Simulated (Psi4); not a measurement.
# SnH2ClO (SMILES [OH][SnH][Cl]): UB3LYP/def2-TZVPD (density fitting, core potential, sweep point 5), part 2 of 2

Psi4 1.11. The steps go on from the part before.

### Step 3. The singlet anion

File clh2osn.inp:

```
memory 1600 MB

molecule molecule1 {
  -1 1
  O     -1.283600     0.069700    -0.537300
  Sn     0.678700     0.118800    -0.475700
  Cl     1.263300    -1.237700     1.355600
  H     -1.653300    -0.790500    -0.318200
  H      1.044700     1.766200    -0.065800
  units angstrom
  symmetry c1
}

set {
  puream               true
  scf_type             df
  dft_radial_points    99
  dft_spherical_points 590
  d_convergence        1e-06
  e_convergence        1e-06
}

energy('b3lyp/def2-TZVPD')
```

Command:

```
psi4 clh2osn.inp clh2osn.out -n 1
```

clh2osn.out:

```text
Psi4 1.11 release

   => Loading Basis Set <=

    Name: DEF2-TZVPD
    Role: ORBITAL
    Keyword: BASIS

    !!!  WARNING: ECP capability is in beta. Please check occupations closely.  !!!

         ---------------------------------------------------------
                                   SCF
                              RKS Reference
                        1 Threads,   1525 MiB Core
         ---------------------------------------------------------

  ==> Geometry <==

    Molecular point group: c1
    Full point group: C1

    Geometry (in Angstrom), charge = -1, multiplicity = 1:

       Center              X                  Y                   Z               Mass
    ------------   -----------------  -----------------  -----------------  -----------------
         O           -1.887535465930     0.225519844437    -0.429626476549    15.994914619570
         SN           0.074764534070     0.274619844437    -0.368026476549   119.902201630000
         CL           0.659364534070    -1.081880155563     1.463273523451    34.968852682000
         H           -2.257235465930    -0.634680155563    -0.210526476549     1.007825032230
         H            0.440764534070     1.922019844437     0.041873523451     1.007825032230

  Running in c1 symmetry.

  Rotational constants: A =      0.31483  B =      0.09566  C =      0.07503 [cm^-1]
  Rotational constants: A =   9438.31309  B =   2867.91366  C =   2249.39658 [MHz]
  Nuclear repulsion =  175.205929457982222

  Charge       = -1
  Multiplicity = 1
  Electrons    = 50
  Nalpha       = 25
  Nbeta        = 25

  ==> Algorithm <==

  SCF Algorithm Type is DF.
  DIIS enabled.
  MOM disabled.
  Fractional occupation disabled.
  Guess Type is SAD.
  Energy threshold   = 1.00e-06
  Density threshold  = 1.00e-06
  Integral threshold = 1.00e-12

  ==> Primary Basis <==

  Basis Set: DEF2-TZVPD
    Blend: DEF2-TZVPD
    Number of shells: 58
    Number of basis functions: 160
    Number of Cartesian functions: 182
    Spherical Harmonics?: true
    Max angular momentum: 3

  Core potential: DEF2-TZVPD
    Number of shells: 4
    Number of ECP primitives: 18
    Number of ECP core electrons: 28
    Max angular momentum: 3

  ==> DFT Potential <==

   => LibXC <=

    Version 7.1.2

   => Composite Functional: B3LYP <=

    B3LYP Hyb-GGA Exchange-Correlation Functional

    Deriv               =              1
    GGA                 =           TRUE
    Meta                =          FALSE

    Exchange Hybrid     =           TRUE
    MP2 Hybrid          =          FALSE

   => Exchange Functionals <=

    0.0800   Slater exchange
    0.7200         Becke 88

   => Exact (HF) Exchange <=

    0.2000               HF

   => Correlation Functionals <=

    0.1900   Vosko, Wilk & Nusair (VWN5_RPA)
    0.8100   Lee, Yang & Parr

   => LibXC Density Thresholds  <==

    XC_HYB_GGA_XC_B3LYP:  1.00E-15

   => Molecular Quadrature <=

    Radial Scheme          =       TREUTLER
    Pruning Scheme         =           NONE
    Nuclear Scheme         =       TREUTLER

    Blocking Scheme        =         OCTREE
    BS radius alpha        =              1
    Pruning alpha          =              1
    Radial Points          =             99
    Spherical Points       =            590
    Total Points           =         281654
    Total Blocks           =           2139
    Max Points             =            256
    Max Functions          =            155
    Weights Tolerance      =       1.00E-15

   => Loading Basis Set <=

    Name: (DEF2-TZVPD AUX)
    Role: JKFIT
    Keyword: DF_BASIS_SCF

  ==> Integral Setup <==

  DFHelper Memory: AOs need 0.094 GiB; user supplied 0.108 GiB.
  SCF_SUBTYPE=INCORE selected. In-core MEM_DF algorithm will be used.
  Using in-core AOs.

  ==> MemDFJK: Density-Fitted J/K Matrices <==

    J tasked:                   Yes
    K tasked:                   Yes
    wK tasked:                   No
    Memory [MiB]:               110
    Algorithm:                 Core
    Schwarz Cutoff:           1E-12
    Mask sparsity (%):       2.1328
    Fitting Condition:        1E-10

   => Auxiliary Basis Set <=

  Basis Set: (DEF2-TZVPD AUX)
    Blend: DEF2-UNIVERSAL-JKFIT
    Number of shells: 121
    Number of basis functions: 459
    Number of Cartesian functions: 597
    Spherical Harmonics?: true
    Max angular momentum: 5

  Cached 100.0% of DFT collocation blocks in 1.010 [GiB].

  Minimum eigenvalue in the overlap matrix is 4.2205926952E-04.
  Reciprocal condition number of the overlap matrix is 5.7528645955E-05.
    Using symmetric orthogonalization.

  ==> Pre-Iterations <==

  SCF Guess: Superposition of Atomic Densities via on-the-fly atomic UHF (no occupation information).

   -------------------------
    Irrep   Nso     Nmo
   -------------------------
     A        160     160
   -------------------------
    Total     160     160
   -------------------------

  ==> Iterations <==

                           Total Energy        Delta E     RMS |[F,P]|

   @DF-RKS iter SAD:  -749.70103368723881   -7.49701e+02   0.00000e+00
   @DF-RKS iter   1:  -750.52638819282174   -8.25355e-01   7.51549e-03 DIIS/ADIIS
   @DF-RKS iter   2:  -744.82031012267873    5.70608e+00   1.73529e-02 DIIS/ADIIS
   @DF-RKS iter   3:  -751.00638688348511   -6.18608e+00   3.83881e-03 DIIS/ADIIS
   @DF-RKS iter   4:  -751.15407262867973   -1.47686e-01   1.70796e-03 DIIS/ADIIS
   @DF-RKS iter   5:  -751.18028150955149   -2.62089e-02   3.34568e-04 DIIS/ADIIS
   @DF-RKS iter   6:  -751.18162719993188   -1.34569e-03   1.63138e-04 DIIS/ADIIS
   @DF-RKS iter   7:  -751.18189051234992   -2.63312e-04   2.27621e-05 DIIS
   @DF-RKS iter   8:  -751.18189513878804   -4.62644e-06   8.42748e-06 DIIS
   @DF-RKS iter   9:  -751.18189587243012   -7.33642e-07   2.50159e-06 DIIS
   @DF-RKS iter  10:  -751.18189594219848   -6.97684e-08   3.01708e-07 DIIS
  Energy and wave function converged.

  ==> Post-Iterations <==

   Electrons on quadrature grid:
      Ntotal   =   50.0000005531 ; deviation = 5.531e-07

    Orbital Energies [Eh]
    ---------------------

    Doubly Occupied:

       1A   -101.312832     2A    -18.929170     3A     -9.246993
       4A     -7.004731     5A     -7.001838     6A     -7.001343
       7A     -4.888912     8A     -3.232545     9A     -3.228522
      10A     -3.225878    11A     -0.841201    12A     -0.818119
      13A     -0.811827    14A     -0.811411    15A     -0.808139
      16A     -0.759414    17A     -0.610411    18A     -0.326164
      19A     -0.248384    20A     -0.167665    21A     -0.157444
      22A     -0.149394    23A     -0.132861    24A     -0.127694
      25A     -0.005212

    Virtual:

      26A      0.121867    27A      0.132134    28A      0.142286
      29A      0.169176    30A      0.171460    31A      0.178783
      32A      0.181540    33A      0.197813    34A      0.209425
      35A      0.217501    36A      0.223139    37A      0.243650
      38A      0.248673    39A      0.253573    40A      0.261640
      41A      0.283598    42A      0.297188    43A      0.305050
      44A      0.330270    45A      0.337033    46A      0.351671
      47A      0.356442    48A      0.378534    49A      0.382336
      50A      0.385761    51A      0.402306    52A      0.411356
      53A      0.434382    54A      0.447289    55A      0.459162
      56A      0.469411    57A      0.477337    58A      0.514941
      59A      0.524116    60A      0.537952    61A      0.557439
      62A      0.565321    63A      0.602966    64A      0.612710
      65A      0.622899    66A      0.663413    67A      0.669388
      68A      0.707615    69A      0.724389    70A      0.727930
      71A      0.759825    72A      0.782867    73A      0.790327
      74A      0.795162    75A      0.805388    76A      0.837388
      77A      0.863551    78A      0.881562    79A      0.929544
      80A      0.971467    81A      0.984670    82A      1.000754
      83A      1.030341    84A      1.074343    85A      1.105297
      86A      1.118461    87A      1.137077    88A      1.183950
      89A      1.204268    90A      1.215752    91A      1.253262
      92A      1.287348    93A      1.360292    94A      1.411470
      95A      1.440781    96A      1.451560    97A      1.471204
      98A      1.578915    99A      1.778209   100A      1.869719
     101A      1.932888   102A      1.950213   103A      1.961404
     104A      2.012228   105A      2.104044   106A      2.114089
     107A      2.155583   108A      2.165070   109A      2.198076
     110A      2.231695   111A      2.268708   112A      2.273693
     113A      2.276624   114A      2.285548   115A      2.306166
     116A      2.320372   117A      2.342387   118A      2.404629
     119A      2.493568   120A      2.505998   121A      2.543445
     122A      2.570580   123A      2.609851   124A      2.629382
     125A      2.637588   126A      2.680479   127A      2.716566
     128A      2.743254   129A      2.749878   130A      2.796758
     131A      2.858376   132A      2.978782   133A      2.994378
     134A      3.082771   135A      3.200896   136A      3.509072
     137A      3.833167   138A      4.059621   139A      5.322462
     140A      5.358927   141A      5.415238   142A      5.487912
     143A      5.621390   144A      5.638765   145A      6.408595
     146A      6.631792   147A      6.679103   148A      6.689209
     149A      6.939836   150A      7.222340   151A     10.951233
     152A     10.976325   153A     11.181870   154A     25.469135
     155A     36.595902   156A     37.102351   157A     37.218934
     158A     37.276744   159A     43.827202   160A    113.111058

    Final Occupation by Irrep:
              A
    DOCC [    25 ]
    NA   [    25 ]
    NB   [    25 ]

  @DF-RKS Final Energy:  -751.18189594219848

   => Energetics <=

    Nuclear Repulsion Energy =            175.2059294579822222
    One-Electron Energy =               -1476.9560641494590527
    Two-Electron Energy =                 595.8358145557384660
    DFT Exchange-Correlation Energy =     -45.2675758064600231
    Empirical Dispersion Energy =           0.0000000000000000
    VV10 Nonlocal Energy =                  0.0000000000000000
    Total Energy =                       -751.1818959421984800

Computation Completed

Properties will be evaluated at   0.000000,   0.000000,   0.000000 [a0]

Properties computed using the SCF density matrix

 Multipole Moments:

 ------------------------------------------------------------------------------------
     Multipole            Electronic (a.u.)      Nuclear  (a.u.)        Total (a.u.)
 ------------------------------------------------------------------------------------

 L = 1.  Multiply by 2.5417464519 to convert [e a0] to [Debye]
 Dipole X            :          7.6203886           -7.6774618           -0.0570733
 Dipole Y            :         17.3821432          -17.4966484           -0.1145053
 Dipole Z            :        -25.0751946           24.8941231           -0.1810715
 Magnitude           :                                                    0.2217108

 ------------------------------------------------------------------------------------

	total time  =          9 seconds =       0.15 minutes

    Psi4 run time: 0:00:09.90
```

Wall time 11 s (1 thread of Intel Xeon 6975P-C (Granite Rapids), shared host); peak memory 1.4 GiB.

### Step 4. Outcome

The summary covers parts 1 to 2.

At UB3LYP/def2-TZVPD (density fitting, core potential, sweep point 5):

| quantity | value |
| --- | --- |
| doublet SnH2ClO: total energy | -751.10071 Eh |
| doublet SnH2ClO: dipole moment | 1.75 D |
| doublet SnH2ClO: HOMO energy (highest over α and β) | -6.66 eV |
| doublet SnH2ClO: LUMO energy (lowest over α and β) | -4.33 eV |
| doublet SnH2ClO: ⟨S²⟩ | 0.754 |
| singlet anion: total energy | -751.18190 Eh |
| singlet anion: HOMO energy | -0.14 eV |
| singlet anion: LUMO energy | 3.32 eV |
| singlet anion: HOMO–LUMO gap (to an unbound level, set by the basis) | 3.46 eV |
| vertical electron affinity (to the singlet anion) | 2.209 eV |

At fixed nuclei the extra electron is bound by 2.21 eV (213 kJ/mol).
